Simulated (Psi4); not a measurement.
# MP2/aug-cc-pVDZ run of H2OZn (SMILES [OH][ZnH])

Aim: the energy change on altering one bond length of H2OZn at MP2/aug-cc-pVDZ, from 2 runs. 

The calculation is run with Psi4 1.11.

## (1) The system as given

H2OZn has 4 atoms, charge 0, and is taken as a singlet. SMILES: `[OH][ZnH]`. The shape is that of a PBE0-D4/def2-TZVP optimisation.

Bond lengths: O1–Zn2 1.774 Å, O1–H3 0.958 Å, Zn2–H4 1.514 Å. Angles: O1–Zn2–H4 176.0°, Zn2–O1–H3 117.8°.

## (2) The energy at MP2/aug-cc-pVDZ

Contents of input.dat:

```
memory 1600 mb

molecule geom {
  0 1
  O      0.383200    -0.976300     0.546000
  Zn     0.072800     0.593300    -0.221100
  H     -0.305200    -1.640400     0.498600
  H     -0.095300     1.963200    -0.843900
  symmetry c1
  no_reorient
  no_com
}

set {
  puream          true
  e_convergence   1e-09
  d_convergence   1e-08
  scf_type        pk
  num_frozen_docc 6
  mp2_type        conv
}

energy("mp2/aug-cc-pVDZ")
```

On the command line:

```sh
psi4 -i input.dat -o output.dat -n 1
```

output.dat:

```text
Psi4 1.11 release

   => Loading Basis Set <=

    Name: AUG-CC-PVDZ
    Role: ORBITAL
    Keyword: BASIS

         ---------------------------------------------------------
                                   SCF
                              RHF Reference
                        1 Threads,   1525 MiB Core
         ---------------------------------------------------------

  ==> Geometry <==

    Molecular point group: c1
    Full point group: C1

    Geometry (in Angstrom), charge = 0, multiplicity = 1:

[... 84 lines left out ...]
                        Total Energy        Delta E     RMS |[F,P]|
[... 5 lines left out ...]
   @RHF iter   4: -1853.87484995360182   -1.89182e-01   2.35455e-03 DIIS/ADIIS
[... 4 lines left out ...]
   @RHF iter   9: -1853.88575443990317   -7.18614e-07   2.13725e-06 DIIS
[... 4 lines left out ...]
   @RHF iter  14: -1853.88575451808310   -1.13687e-12   2.38432e-09 DIIS
[... 36 lines left out ...]
    One-Electron Energy =               -2777.5033662733349047
[... 18 lines left out ...]
 Dipole Z            :          4.6316343           -4.9327521           -0.3011178
[... 87 lines left out ...]
  LS_THC_WEIGHTS_TOLERANCE      => (empty)
[... 54 lines left out ...]
  R_CONVERGENCE                 => (empty)
[... 41 lines left out ...]
	Computing MP2 energy using SCF MOs (Canonical MP2)...
	==============================================================================
	Nuclear Repulsion Energy (a.u.)    :    94.58457451900274
	SCF Energy (a.u.)                  : -1853.88575451808310
	REF Energy (a.u.)                  : -1853.88575451808310
	Alpha-Alpha Contribution (a.u.)    :    -0.14982935656314
	Alpha-Beta Contribution (a.u.)     :    -0.60525174612192
	Beta-Beta Contribution (a.u.)      :    -0.14982935656314
	Scaled_SS Correlation Energy (a.u.):    -0.09988623770876
	Scaled_OS Correlation Energy (a.u.):    -0.72630209534630
	SCS-MP2 Total Energy (a.u.)        : -1854.71194285113802
	SOS-MP2 Total Energy (a.u.)        : -1854.61205661342933
	SCSN-MP2 Total Energy (a.u.)       : -1854.41315385318558
	SCS-MP2-VDW Total Energy (a.u.)    : -1854.81030610968241
	SOS-PI-MP2 Total Energy (a.u.)     : -1854.73310696265389
	MP2 Correlation Energy (a.u.)      :    -0.90491045924820
	MP2 Total Energy (a.u.)            : -1854.79066497733129
	==============================================================================

	total time  =          1 seconds =       0.02 minutes

    Psi4 run time: 0:00:58.10
```

Run time: 59 s. Hardware: 1 thread of Intel Xeon 6975P-C (Granite Rapids), shared host; peak memory 1.4 GiB.

## (3) The distorted shape at the same level

Contents of h2ozn.json:

```json
{
 "schema_name": "qcschema_input",
 "schema_version": 1,
 "molecule": {
  "schema_name": "qcschema_molecule",
  "schema_version": 2,
  "symbols": ["O", "Zn", "H", "H"],
  "geometry": [1.76479633, -0.84102072, 1.1034451, 1.17822534, 2.1250934, -0.34616381, -0.57674441, -3.09990673, 0.94221745, 0.86056238, 4.71382922, -1.52308524],
  "molecular_charge": 0,
  "molecular_multiplicity": 1,
  "fix_symmetry": "c1",
  "fix_com": true,
  "fix_orientation": true
 },
 "driver": "energy",
 "model": {
  "method": "mp2",
  "basis": "aug-cc-pVDZ"
 },
 "keywords": {
  "puream": true,
  "e_convergence": 1e-09,
  "d_convergence": 1e-08,
  "scf_type": "pk",
  "num_frozen_docc": 6,
  "mp2_type": "conv"
 }
}
```

On the command line:

```sh
psi4 --qcschema h2ozn.json -n 1 --memory 1600MB
```

stdout:

```text
Psi4 1.11 release

   => Loading Basis Set <=

    Name: AUG-CC-PVDZ
    Role: ORBITAL
    Keyword: BASIS

         ---------------------------------------------------------
                                   SCF
                              RHF Reference
                        1 Threads,   1525 MiB Core
         ---------------------------------------------------------

  ==> Geometry <==

    Molecular point group: c1
    Full point group: C1

    Geometry (in Bohr), charge = 0, multiplicity = 1:

[... 87 lines left out ...]
   @RHF iter   1: -1851.63147478524979   -2.38958e+00   3.48052e-02 ADIIS/DIIS
[... 4 lines left out ...]
   @RHF iter   6: -1853.70847478477572   -3.21304e-03   4.04200e-04 ADIIS/DIIS
[... 4 lines left out ...]
   @RHF iter  11: -1853.71034605439695   -5.80025e-07   2.54000e-06 DIIS
[... 4 lines left out ...]
   @RHF iter  16: -1853.71034643292523   -2.27374e-12   3.31203e-09 DIIS
[... 36 lines left out ...]
    One-Electron Energy =               -2770.7025242024210456
[... 18 lines left out ...]
 Dipole Z            :          1.8487830           -2.1382213           -0.2894383
[... 87 lines left out ...]
  LS_THC_WEIGHTS_TOLERANCE      => (empty)
[... 54 lines left out ...]
  R_CONVERGENCE                 => (empty)
[... 41 lines left out ...]
	Computing MP2 energy using SCF MOs (Canonical MP2)...
	==============================================================================
	Nuclear Repulsion Energy (a.u.)    :    91.22411427970084
	SCF Energy (a.u.)                  : -1853.71034643292523
	REF Energy (a.u.)                  : -1853.71034643292523
	Alpha-Alpha Contribution (a.u.)    :    -0.15216868972744
	Alpha-Beta Contribution (a.u.)     :    -0.63291281205543
	Beta-Beta Contribution (a.u.)      :    -0.15216868972744
	Scaled_SS Correlation Energy (a.u.):    -0.10144579315163
	Scaled_OS Correlation Energy (a.u.):    -0.75949537446651
	SCS-MP2 Total Energy (a.u.)        : -1854.57128760054320
	SOS-MP2 Total Energy (a.u.)        : -1854.46984180739173
	SCSN-MP2 Total Energy (a.u.)       : -1854.24598022076589
	SCS-MP2-VDW Total Energy (a.u.)    : -1854.67264352208394
	SOS-PI-MP2 Total Energy (a.u.)     : -1854.59642436980289
	MP2 Correlation Energy (a.u.)      :    -0.93725019151030
	MP2 Total Energy (a.u.)            : -1854.64759662443544
	==============================================================================

	total time  =          1 seconds =       0.02 minutes

    Psi4 run time: 0:00:57.95
```

The result, in JSON:

```text
{
 "driver": "energy",
 "model": {
  "method": "mp2",
  "basis": "aug-cc-pVDZ"
 },
 "success": true,
 "return_result": -1854.6475966244354,
 "properties": {
  "calcinfo_nbasis": 100,
  "calcinfo_nmo": 100,
  "calcinfo_nalpha": 20,
  "calcinfo_nbeta": 20,
  "calcinfo_natom": 4,
  "nuclear_repulsion_energy": 91.22411427970084,
  "return_energy": -1854.6475966244354,
  "scf_one_electron_energy": -2770.702524202421,
  "scf_two_electron_energy": 825.768063489795,
  "scf_dipole_moment": [-0.5461429181714621, 0.10422159605339942, -0.2894383134423084],
  "scf_total_energy": -1853.7103464329252,
  "scf_iterations": 16,
  "mp2_same_spin_correlation_energy": -0.3043373794548759,
  "mp2_opposite_spin_correlation_energy": -0.6329128120554288,
  "mp2_singles_energy": 0.0,
  "mp2_doubles_energy": -0.9372501915103046,
  "mp2_correlation_energy": -0.9372501915102021,
  "mp2_total_energy": -1854.6475966244354
 }
}
```

It took 59 s on 1 thread of Intel Xeon 6975P-C (Granite Rapids), shared host; peak memory 1.4 GiB.

## (4) What came out

At MP2/aug-cc-pVDZ, 6 core orbitals frozen:

| quantity | value |
| --- | --- |
| first shape: total energy | -1854.79066 Eh |
| first shape: HOMO energy (Hartree–Fock orbitals) | -11.97 eV |
| first shape: LUMO energy (Hartree–Fock orbitals) | 0.56 eV |
| first shape: HOMO–LUMO gap (Hartree–Fock orbitals) | 12.53 eV |
| first shape: correlation energy (6 core orbitals frozen) | -904.9 mEh |
| distorted shape: total energy | -1854.64760 Eh |
| distorted shape: HOMO energy (Hartree–Fock orbitals) | -11.68 eV |
| distorted shape: LUMO energy (Hartree–Fock orbitals) | 0.03 eV |
| distorted shape: HOMO–LUMO gap (Hartree–Fock orbitals) | 11.70 eV |
| distorted shape: correlation energy (6 core orbitals frozen) | -937.3 mEh |
| energy change with the O1–H3 bond stretched from 0.958 to 1.724 Å | 3.893 eV |

One bond (distorted shape) is far stretched, which a spin-restricted single reference describes badly; perturbation theory on it can break down and give far too much correlation. With the O1–H3 bond stretched from 0.958 to 1.724 Å the energy rises by 3.89 eV (376 kJ/mol). The first shape isn't relaxed at this level, so the change isn't measured from a minimum. A restricted reference can't describe the breaking bond well at this length.
